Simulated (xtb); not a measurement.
# CH3F2OSn (SMILES [CH3][Sn]([O])([F])[F]): a chain of runs

We compute an optimisation with harmonic vibrations (doublet CH3F2OSn, GFN2-xTB), then an optimisation with harmonic vibrations (singlet CH5AlN−, GFN2-xTB), then an optimisation with harmonic vibrations (doublet C2H8AlF2NOSn−, GFN2-xTB) of CH3F2OSn and its partners. 

Program for the calculation: xtb 6.7.1 later snapshot.

## Step 1: The molecule

The species is CH3F2OSn (8 atoms), meant as a doublet with charge 0. As SMILES, `[CH3][Sn]([O])([F])[F]`. The shape comes from GFN2-xTB, which is rough for such elements, and wasn't checked as a minimum. The run starts from this shape.

Bond lengths: C1–Sn2 2.345 Å, Sn2–O3 1.759 Å, Sn2–F4 1.957 Å, Sn2–F5 1.957 Å, C1–H6 1.081 Å, C1–H7 1.081 Å, C1–H8 1.080 Å. Some angles: C1–Sn2–O3 118.2°, C1–Sn2–F4 93.2°, C1–Sn2–F5 93.1°, O3–Sn2–F4 121.6°, O3–Sn2–F5 121.6°, F4–Sn2–F5 102.4°, Sn2–C1–H6 102.9°, Sn2–C1–H7 102.9°, Sn2–C1–H8 101.1°, H6–C1–H7 115.5°.

## Step 2: An optimisation with harmonic vibrations at GFN2-xTB (run 1)

input.xyz

```xyz
8

C     -1.06448    -0.04230     0.59877
Sn     1.04307    -0.12682    -0.42499
O      2.19155    -1.33496     0.13640
F      0.28447    -0.19078    -2.22828
F      1.36133     1.78772    -0.17078
H     -1.47448    -1.01972     0.38676
H     -0.82146     0.14625     1.63466
H     -1.52000     0.78062     0.06746
```

Started as:

```bash
$ xtb input.xyz --ohess tight --uhf 1 --parallel 1 > xtb.out
```

Standard output:

```text
* xtb version 6.7.1
[...]
          :  # basis functions                  29          :
[...]
          :  # electrons                        31          :
[...]
          :  Hamiltonian                  GFN2-xTB          :
[...]
          :  net charge                          0          :
          :  unpaired electrons                  1          :
[...]
   *** convergence criteria satisfied after 19 iterations ***
[...]
   *** GEOMETRY OPTIMIZATION CONVERGED AFTER 1 ITERATIONS ***
[...]
   *** convergence criteria satisfied after 3 iterations ***
[...]
         ::                     SUMMARY                     ::
         :::::::::::::::::::::::::::::::::::::::::::::::::::::
         :: total energy             -19.222870674769 Eh    ::
         :: gradient norm              0.000667492695 Eh/a0 ::
         :: HOMO-LUMO gap              4.036910587918 eV    ::
         ::.................................................::
         :: SCC energy               -19.290761546828 Eh    ::
         :: -> isotropic ES            0.026590446694 Eh    ::
         :: -> anisotropic ES          0.002718231858 Eh    ::
         :: -> anisotropic XC         -0.001462170799 Eh    ::
         :: -> dispersion             -0.003999372113 Eh    ::
         :: repulsion energy           0.067890872059 Eh    ::
         :: add. restraining           0.000000000000 Eh    ::
         :: total charge               0.000000000000 e     ::
         :::::::::::::::::::::::::::::::::::::::::::::::::::::
[...]
          | TOTAL ENERGY              -19.222870674765 Eh   |
          | TOTAL ENTHALPY            -19.175945830774 Eh   |
          | TOTAL FREE ENERGY         -19.221567973637 Eh   |
          | GRADIENT NORM               0.000667497188 Eh/α |
[...]
```

Standard error:

```text
normal termination of xtb
```

It also wrote vibspectrum:

```text
$vibrational spectrum
#  mode     symmetry     wave number   IR intensity    selection rules
#                         cm**(-1)      (km*mol⁻¹)        IR
     1                      -0.00         0.00000          -
     2                      -0.00         0.00000          -
     3                      -0.00         0.00000          -
     4                      -0.00         0.00000          -
     5                       0.00         0.00000          -
     6                       0.00         0.00000          -
     7        a            -15.06         0.00180         NO
     8        a             66.30         0.88629         YES
     9        a             79.59         0.05920         YES
    10        a            106.99        39.53456         YES
    11        a            120.27        25.66488         YES
    12        a            136.98        36.01782         YES
    13        a            238.70         3.55151         YES
    14        a            328.56        36.61079         YES
    15        a            390.55        69.18975         YES
    16        a            596.92         1.98905         YES
    17        a            597.32         1.53155         YES
    18        a            677.43        21.76691         YES
    19        a           1008.98         3.01401         YES
    20        a           1311.87        17.09947         YES
    21        a           1315.33        14.98254         YES
    22        a           3019.08        29.47295         YES
    23        a           3084.76         0.13194         YES
    24        a           3089.05         1.21679         YES
$end
```

Run time: 0.13 s. Hardware: 1 thread of Arm Neoverse V2, shared host.

## Step 3: CH5AlN−: an optimisation with harmonic vibrations at GFN2-xTB (run 2)

.CHRG

```
-1
```

.UHF

```
0
```

input.xyz

```xyz
8
CH5AlN
C     -0.801790     0.941220    -1.205740
N     -0.209220     0.303130    -0.333330
Al     0.624430    -0.733290     0.935160
H     -1.404700     0.478220    -2.018860
H     -0.795360     2.052650    -1.271550
H      0.009940    -0.330160     2.376980
H      0.368550    -2.304300     0.642130
H      2.208160    -0.407470     0.875200
```

Started as:

```bash
$ xtb --ohess tight --gfn 2 -- input.xyz | tee out.txt
```

Standard output:

```text
* xtb version 6.7.1
[...]
          :  # basis functions                  23          :
[...]
          :  # electrons                        18          :
[...]
          :  Hamiltonian                  GFN2-xTB          :
[...]
          :  net charge                         -1          :
          :  unpaired electrons                  0          :
[...]
   *** convergence criteria satisfied after 12 iterations ***
[...]
   *** GEOMETRY OPTIMIZATION CONVERGED AFTER 1 ITERATIONS ***
[...]
   *** convergence criteria satisfied after 3 iterations ***
[...]
         ::                     SUMMARY                     ::
         :::::::::::::::::::::::::::::::::::::::::::::::::::::
         :: total energy              -8.894948976743 Eh    ::
         :: gradient norm              0.000458263775 Eh/a0 ::
         :: HOMO-LUMO gap              2.299573796867 eV    ::
         ::.................................................::
         :: SCC energy                -8.999847259522 Eh    ::
         :: -> isotropic ES            0.145220690948 Eh    ::
         :: -> anisotropic ES          0.015744037415 Eh    ::
         :: -> anisotropic XC          0.012330533862 Eh    ::
         :: -> dispersion             -0.005918062066 Eh    ::
         :: repulsion energy           0.104898282779 Eh    ::
         :: add. restraining           0.000000000000 Eh    ::
         :: total charge              -1.000000000000 e     ::
         :::::::::::::::::::::::::::::::::::::::::::::::::::::
[...]
          | TOTAL ENERGY               -8.894948976743 Eh   |
          | TOTAL ENTHALPY             -8.844583141369 Eh   |
          | TOTAL FREE ENERGY          -8.880294206191 Eh   |
          | GRADIENT NORM               0.000458264030 Eh/α |
[...]
```

Standard error:

```text
normal termination of xtb
```

It also wrote xtbopt.xyz:

```text
8
 energy: -8.894948976743 gnorm: 0.000458263775 xtb: 6.7.1
C           -0.80178928061107        0.94122209375703       -1.20573884395453
N           -0.20921957635698        0.30313051370423       -0.33332979874355
Al           0.62442942482739       -0.73329163735165        0.93515910015348
H           -1.40470454319031        0.47822383144620       -2.01885593130798
H           -0.79535369090493        2.05265194521379       -1.27155080621026
H            0.00994656853527       -0.33015590347141        2.37698054152266
H            0.36854017618257       -2.30430080897165        0.64213273527511
H            2.20816092148315       -0.40748003439635        0.87519300323016
```

It took 0.086 s on 1 thread of Arm Neoverse V2, shared host.

## Step 4: C2H8AlF2NOSn−: an optimisation with harmonic vibrations at GFN2-xTB (run 3)

xtb.inp

```
$chrg -1
$spin 1
$end
```

start.xyz

```xyz
16

C     -1.06448000    -0.04230000     0.59877000
Sn     1.04307000    -0.12682000    -0.42499000
O      2.19155000    -1.33496000     0.13640000
F      0.28447000    -0.19078000    -2.22828000
F      1.36133000     1.78772000    -0.17078000
H     -1.47448000    -1.01972000     0.38676000
H     -0.82146000     0.14625000     1.63466000
H     -1.52000000     0.78062000     0.06746000
C     -0.68352000     0.53258000    -5.39035000
N     -1.71737000     1.13385000    -5.68871000
Al    -3.24524000     2.08967000    -6.04959000
H      0.02727000     0.86408000    -4.60046000
H     -0.35141000    -0.40927000    -5.88256000
H     -4.50841000     1.12103000    -5.75789000
H     -3.32636000     3.40576000    -5.11111000
H     -3.20078000     2.52057000    -7.60853000
```

Started as:

```bash
$ xtb start.xyz --input xtb.inp --gfn 2 --ohess tight > xtb.out 2> xtb.err
```

Standard output:

```text
* xtb version 6.7.1
[...]
          :  # basis functions                  52          :
[...]
          :  # electrons                        49          :
[...]
          :  Hamiltonian                  GFN2-xTB          :
[...]
          :  net charge                         -1          :
          :  unpaired electrons                  1          :
[...]
   *** convergence criteria satisfied after 83 iterations ***
[...]
   *** GEOMETRY OPTIMIZATION CONVERGED AFTER 96 ITERATIONS ***
[...]
   *** convergence criteria satisfied after 3 iterations ***
[...]
         ::                     SUMMARY                     ::
         :::::::::::::::::::::::::::::::::::::::::::::::::::::
         :: total energy             -28.221202086852 Eh    ::
         :: gradient norm              0.000694450116 Eh/a0 ::
         :: HOMO-LUMO gap              2.523676022038 eV    ::
         ::.................................................::
         :: SCC energy               -28.402739607185 Eh    ::
         :: -> isotropic ES            0.180511558776 Eh    ::
         :: -> anisotropic ES          0.003967671796 Eh    ::
         :: -> anisotropic XC          0.008580161424 Eh    ::
         :: -> dispersion             -0.010980740852 Eh    ::
         :: repulsion energy           0.181537520334 Eh    ::
         :: add. restraining           0.000000000000 Eh    ::
         :: total charge              -1.000000000001 e     ::
         :::::::::::::::::::::::::::::::::::::::::::::::::::::
[...]
          | TOTAL ENERGY              -28.221202086878 Eh   |
          | TOTAL ENTHALPY            -28.119766425499 Eh   |
          | TOTAL FREE ENERGY         -28.184037947538 Eh   |
          | GRADIENT NORM               0.000694416174 Eh/α |
[...]
```

Standard error:

```text
normal termination of xtb
```

It also wrote xtbopt.xyz:

```text
16
 energy: -28.221202086852 gnorm: 0.000694450116 xtb: 6.7.1
C           -0.95347878346524        0.43661703864001       -0.05192410770482
Sn           0.87947743898671       -0.39955218414036       -0.90016644898975
O            2.31597837728721       -1.12645519038289       -0.15822651116544
F            0.00478749996127       -1.59884652088273       -2.35094962342096
F            1.33002166556707        1.17832922800399       -2.19431213143659
H           -1.78674648571427       -0.19872174047957       -0.31959898011928
H           -0.84337646594940        0.47313036432990        1.02537543648563
H           -1.10930584928799        1.43188268131250       -0.44438132819767
C           -0.93172554899354        0.68253087728579       -4.10193221126103
N           -1.78250407512229        1.21534700004983       -4.80263946923185
Al          -3.05734530107133        2.01093555553964       -5.89305430021983
H           -0.93140491149236       -0.37638960300913       -3.82347137033989
H           -0.08512551999460        1.21891682256492       -3.65576843383082
H           -3.78390893431417        0.62030650510282       -6.18010084683494
H           -3.93866152839326        3.04749475064467       -5.09153517142954
H           -2.33260351158971        2.64276301753746       -7.14647478982436
```

Run time: 1.7 s. Hardware: 1 thread of Arm Neoverse V2, shared host.

## Step 5: Outcome

```
                                       quantity                 value
       run 1, GFN2-xTB: total energy at the end          -19.22287 Eh
                 run 1, GFN2-xTB: dipole moment                5.76 D
   run 1, GFN2-xTB: HOMO energy (partly filled)             -12.67 eV
                   run 1, GFN2-xTB: LUMO energy              -8.64 eV
             run 1, GFN2-xTB: dispersion energy         -10.50 kJ/mol
run 1, GFN2-xTB: mean polarisability (D4 model)            64.4 bohr³
    run 1, GFN2-xTB: lowest harmonic wavenumber  15i cm⁻¹ (imaginary)
   run 1, GFN2-xTB: highest harmonic wavenumber             3089 cm⁻¹
               CH5AlN−: total energy at the end           -8.89495 Eh
                           CH5AlN−: HOMO energy              -4.54 eV
                           CH5AlN−: LUMO energy              -2.24 eV
                         CH5AlN−: HOMO–LUMO gap               2.30 eV
                     CH5AlN−: dispersion energy         -15.54 kJ/mol
        CH5AlN−: mean polarisability (D4 model)            66.0 bohr³
            CH5AlN−: lowest harmonic wavenumber               42 cm⁻¹
           CH5AlN−: highest harmonic wavenumber             2675 cm⁻¹
                     CH5AlN−: zero-point energy          113.5 kJ/mol
         C2H8AlF2NOSn−: total energy at the end          -28.22120 Eh
     C2H8AlF2NOSn−: HOMO energy (partly filled)              -7.43 eV
                     C2H8AlF2NOSn−: LUMO energy              -4.91 eV
               C2H8AlF2NOSn−: dispersion energy         -28.83 kJ/mol
  C2H8AlF2NOSn−: mean polarisability (D4 model)           122.0 bohr³
      C2H8AlF2NOSn−: lowest harmonic wavenumber                9 cm⁻¹
     C2H8AlF2NOSn−: highest harmonic wavenumber             3075 cm⁻¹
               C2H8AlF2NOSn−: zero-point energy          219.4 kJ/mol
```

**Reading.** 1 mode is imaginary (lowest 15i cm⁻¹); so small a value may be numerical noise or a very soft motion. Mulliken charges (run 1, GFN2-xTB) run from -0.30 on O3 to +0.56 on Sn2. All 18 modes (CH5AlN−) are real, so the shape is a minimum at this level. Mulliken charges (CH5AlN−) run from -0.32 on H6 to +0.27 on Al3. All 42 modes (C2H8AlF2NOSn−) are real, though the softest (9 cm⁻¹) is within numerical noise.
